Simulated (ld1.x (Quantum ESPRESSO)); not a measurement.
# A PAW potential for Cr, from input to tests

Aim: build the potential from the settings below, then test how well it stands in for the atom: other configurations, scattering, ghost states and the plane-wave cutoff that it needs.

Program: ld1.x (Quantum ESPRESSO) 7.5. Reference atom: LDA (PZ), scalar-relativistic, spherical and spin-unpolarised. All values are calculated.

**1. The atom and the settings**

Typed settings, in words:

```json
{"element": "chromium (Cr, Z = 24)", "type": "PAW", "frozen core": "[Ne]", "valence charge": "14", "reference configuration": "3s2 3p6 3d5 4s1 4p0", "partial waves": "3s (bound): rcut 1.65, rcutus 1.75 bohr; 4s (bound): rcut 1.65, rcutus 1.75 bohr; 3p (bound): rcut 1.35, rcutus 1.45 bohr; 4p (bound, empty): rcut 1.35, rcutus 1.45 bohr; 3d (bound): rcut 1.35, rcutus 1.75 bohr; 3d channel at 0.2 Ry: rcut 1.35, rcutus 1.75 bohr", "local potential": "all-electron potential smoothed inside 1.30 bohr (lloc = -1)", "core correction": "Bessel-smoothed model core, default radius (core density twice the valence density)", "augmentation charge": "BESSEL, radius 1.10 bohr"}
```

An earlier all-electron run gives the scale for the radii.

All-electron outer shells of the reference configuration (LDA (PZ), scalar-relativistic, ld1.x):

```
shell  level (eV)  outermost node (bohr)  outermost maximum (bohr)
   2s     -665.48                   0.09                      0.24
   2p     -560.31                      –                      0.20
   3s      -73.56                   0.36                      0.78
   3p      -45.35                   0.33                      0.80
   4s       -4.20                   1.12                      2.74
   3d       -3.13                      –                      0.84
   4p       -1.08                   1.25                      3.85
```

**2. Generating the potential**

File Cr.in:

```
 &input
   title='Cr', zed=24., rel=1, dft='PZ', iswitch=3,
   config='[Ar] 3d5 4s1 4p0',
   nld=3, rlderiv=1.90, eminld=-7.0, emaxld=5.0, deld=0.02
 /
 &inputp
   pseudotype=3, lpaw=.true., tm=.true., lloc=-1, rcloc=1.30,
   nlcc=.true., new_core_ps=.true.,
   which_augfun='BESSEL', rmatch_augfun=1.10,
   file_pseudopw='Cr.UPF', file_wfcaegen='ae.wfc', file_wfcncgen='nc.wfc', file_beta='beta', file_chi='chi', file_wfcusgen='us.wfc'
 /
6
3S  1  0   2.00   0.00  1.65  1.75  0.0
4S  2  0   1.00   0.00  1.65  1.75  0.0
3P  2  1   6.00   0.00  1.35  1.45  0.0
4P  3  1   0.00   0.00  1.35  1.45  0.0
3D  3  2   5.00   0.00  1.35  1.75  0.0
3D  3  2   0.00   0.20  1.35  1.75  0.0
 &test
   configts(1)='3s2 3p6 3d5 4s1 4p0'
 /
```

On the command line:

```sh
ld1.x < Cr.in > Cr.out
```

What the program wrote to Cr.out (without the banner and most projector matrices):

```text
     Program LD1 v.7.5
     --------------------------- All-electron run ----------------------------

     Cr
     scalar relativistic calculation

     atomic number is 24.00
     dft =PZ   lsd =0 sic =0 latt =0  beta=0.20 tr2=1.0E-14
     Exchange-correlation= PZ
                           (   1   1   0   0   0   0   0)
     mesh =1183 r(mesh) =  99.18097 a.u. xmin = -7.00 dx = 0.01250
     1 Ry =  13.60569312 eV, c = 137.03599908

     n l     nl                  e(Ry)          e(Ha)          e(eV)
     1 0     1S 1( 2.00)      -431.1969      -215.5985     -5866.7332
     2 0     2S 1( 2.00)       -48.9119       -24.4560      -665.4807
     2 1     2P 1( 6.00)       -41.1822       -20.5911      -560.3124
     3 0     3S 1( 2.00)        -5.4065        -2.7033       -73.5597
     3 1     3P 1( 6.00)        -3.3330        -1.6665       -45.3484
     3 2     3D 1( 5.00)        -0.2301        -0.1151        -3.1307
     4 0     4S 1( 1.00)        -0.3086        -0.1543        -4.1985
     4 1     4P 1( 0.00)        -0.0795        -0.0398        -1.0823

     final scf error:  9.3E-15 reached in  26 iterations

     Etot =   -2096.955018 Ry,   -1048.477509 Ha,  -28530.526465 eV

     Ekin =    2117.105791 Ry,    1058.552896 Ha,   28804.691704 eV
     Encl =   -5008.495059 Ry,   -2504.247529 Ha,  -68144.046779 eV
     Eh   =     887.467099 Ry,     443.733550 Ha,   12074.605009 eV
     Exc  =     -93.032849 Ry,     -46.516425 Ha,   -1265.776399 eV

     normalization and overlap integrals

     s(1S/1S) =  1.000000  <r> =   0.0637  <r2> =    0.0055  r(max) =   0.0417
     s(2S/2S) =  1.000000  <r> =   0.2939  <r2> =    0.1021  r(max) =   0.2428
     s(2P/2P) =  1.000000  <r> =   0.2602  <r2> =    0.0834  r(max) =   0.1988
     s(3S/3S) =  1.000000  <r> =   0.9036  <r2> =    0.9446  r(max) =   0.7764
     s(3P/3P) =  1.000000  <r> =   0.9672  <r2> =    1.1077  r(max) =   0.7961
     s(3D/3D) =  1.000000  <r> =   1.5117  <r2> =    3.2908  r(max) =   0.8369
     s(4S/4S) =  1.000000  <r> =   3.3938  <r2> =   13.4272  r(max) =   2.7441
     s(4P/4P) =  1.000000  <r> =   5.0376  <r2> =   30.4238  r(max) =   3.8457

     ------------------------ End of All-electron run ------------------------

     --------------------- Generating PAW atomic setup --------------------

      Generating local potential from pseudized AE potential:
      Matching radius rcloc =   1.3000

      Local pseudo, rcloc= 1.313 Estimated cut-off energy=    14.39 Ry

      Computing core charge for nlcc:

       r > 0.45 : true rho core
      Core charge pseudized with two Bessel functions
      Integrated core pseudo-charge :   6.72
      Wfc-us  3S rcutus= 1.772  Estimated cut-off energy=    17.88 Ry
      Wfc-us  4S rcutus= 1.772  Estimated cut-off energy=    36.97 Ry
      Wfc-us  3P rcutus= 1.451  Estimated cut-off energy=    39.39 Ry
      Wfc-us  4P rcutus= 1.451  Estimated cut-off energy=    70.69 Ry
      Wfc-us  3D rcutus= 1.772  Estimated cut-off energy=    36.62 Ry
      Wfc-us  3D rcutus= 1.772  Estimated cut-off energy=    40.36 Ry

     Required augmentation: BESSEL   radius:    1.100000
     Suggested rho cutoff for augmentation:  81.79 Ry

     Estimated PAW energy = -243.353096 Ryd

     The PAW screened D coefficients
     1.23614     3.24154     0.00000     0.00000     0.00000     0.00000
     3.24154     2.01055     0.00000     0.00000     0.00000     0.00000
     0.00000     0.00000    -1.11965    -0.00732     0.00000     0.00000
     0.00000     0.00000    -0.00732    -0.02675     0.00000     0.00000
     0.00000     0.00000     0.00000     0.00000    -0.71834    -0.40787
     0.00000     0.00000     0.00000     0.00000    -0.40787    -0.22519

     The PAW descreened D coefficients (US)
     3.98010    -0.71755     0.00000     0.00000     0.00000     0.00000
    -0.71755    -1.46672     0.00000     0.00000     0.00000     0.00000
     0.00000     0.00000     1.62223    -0.16236     0.00000     0.00000
     0.00000     0.00000    -0.16236    -0.17656     0.00000     0.00000
     0.00000     0.00000     0.00000     0.00000     4.87912     3.22276
     0.00000     0.00000     0.00000     0.00000     3.22276     2.12870

     ------------------- End of pseudopotential generation -------------------

     [... the all-electron block is printed once more ...]


     Computing logarithmic derivative in   1.89784
     Computing logarithmic derivative in   1.89784
     Computing the partial wave expansion
     R is outside the sphere for l=    0 j= 0.00
     R is outside the sphere for l=    0 j= 0.00
     R is outside the sphere for l=    1 j= 0.00
     R is outside the sphere for l=    1 j= 0.00
     R is outside the sphere for l=    2 j= 0.00
     R is outside the sphere for l=    2 j= 0.00

     ---------------------- Testing the pseudopotential ----------------------

     Cr
     scalar relativistic calculation

     atomic number is 24.00   valence charge is 14.00
     dft = SLA  PZ   NOGX NOGC   lsd =0 sic =0 latt =0  beta=0.20 tr2=1.0E-14
     mesh =1183 r(mesh) =  99.18097 xmin = -7.00 dx = 0.01250

     n l     nl             e AE (Ry)        e PS (Ry)    De AE-PS (Ry)
     1 0     3S   1( 2.00)       -5.40654       -5.40655        0.00000
     2 1     3P   1( 6.00)       -3.33304       -3.33305        0.00001
     3 2     3D   1( 5.00)       -0.23010       -0.23011        0.00000
     2 0     4S   1( 1.00)       -0.30859       -0.30860        0.00001
     3 1     4P   1( 0.00)       -0.07955       -0.07955        0.00001

     eps = 9.8E-15  iter =  8

     Etot =   -2096.955018 Ry,   -1048.477509 Ha,  -28530.526465 eV
     Etotps =  -243.353050 Ry,    -121.676525 Ha,   -3310.986914 eV

     Ekin =     200.542212 Ry,     100.271106 Ha,    2728.515789 eV
     Encl =    -498.138649 Ry,    -249.069325 Ha,   -6777.521596 eV
     Ehrt =     147.276261 Ry,      73.638130 Ha,    2003.795608 eV
     Ecxc =     -93.032873 Ry,     -46.516436 Ha,   -1265.776716 eV
     (Ecc =     -28.614960 Ry,     -14.307480 Ha,    -389.326364 eV)

     ---------------------- End of pseudopotential test ----------------------
```

Wall time 4.8 s (1 thread, shared host). This counts the later configuration tests of the new file too.

All-electron and pseudo partial waves u(r) = r·R(r), from the program's wave files:

| r (bohr) | 3s AE | 3s PS | 3d AE | 3d PS |
| --- | --- | --- | --- | --- |
| 0.088 | -0.0454 | 0.1795 | 0.0335 | 0.0010 |
| 0.175 | -0.5943 | 0.3505 | 0.1503 | 0.0078 |
| 0.262 | -0.4938 | 0.5091 | 0.3055 | 0.0252 |
| 0.350 | -0.0604 | 0.6515 | 0.4586 | 0.0571 |
| 0.438 | 0.4113 | 0.7712 | 0.5859 | 0.1048 |
| 0.525 | 0.7813 | 0.8640 | 0.6800 | 0.1667 |
| 0.612 | 1.0213 | 0.9295 | 0.7434 | 0.2402 |
| 0.700 | 1.1432 | 0.9674 | 0.7809 | 0.3219 |
| 0.788 | 1.1717 | 0.9777 | 0.7973 | 0.4051 |
| 0.875 | 1.1367 | 0.9628 | 0.7980 | 0.4828 |
| 0.962 | 1.0629 | 0.9261 | 0.7877 | 0.5506 |
| 1.050 | 0.9670 | 0.8709 | 0.7698 | 0.6046 |
| 1.138 | 0.8626 | 0.8020 | 0.7469 | 0.6416 |
| 1.225 | 0.7592 | 0.7252 | 0.7212 | 0.6607 |
| 1.312 | 0.6607 | 0.6444 | 0.6939 | 0.6639 |
| 1.400 | 0.5689 | 0.5627 | 0.6655 | 0.6537 |
| 1.487 | 0.4871 | 0.4855 | 0.6374 | 0.6342 |
| 1.575 | 0.4139 | 0.4139 | 0.6094 | 0.6091 |
| 1.662 | 0.3507 | 0.3507 | 0.5823 | 0.5824 |
| 1.750 | 0.2953 | 0.2953 | 0.5558 | 0.5558 |
| 1.838 | 0.2479 | 0.2479 | 0.5303 | 0.5303 |
| 1.925 | 0.2079 | 0.2079 | 0.5062 | 0.5062 |
| 2.012 | 0.1739 | 0.1739 | 0.4831 | 0.4831 |
| 2.100 | 0.1449 | 0.1449 | 0.4609 | 0.4609 |
| 2.188 | 0.1205 | 0.1205 | 0.4397 | 0.4397 |
| 2.275 | 0.1002 | 0.1002 | 0.4197 | 0.4197 |

(Part 1 of 2 ends here.)
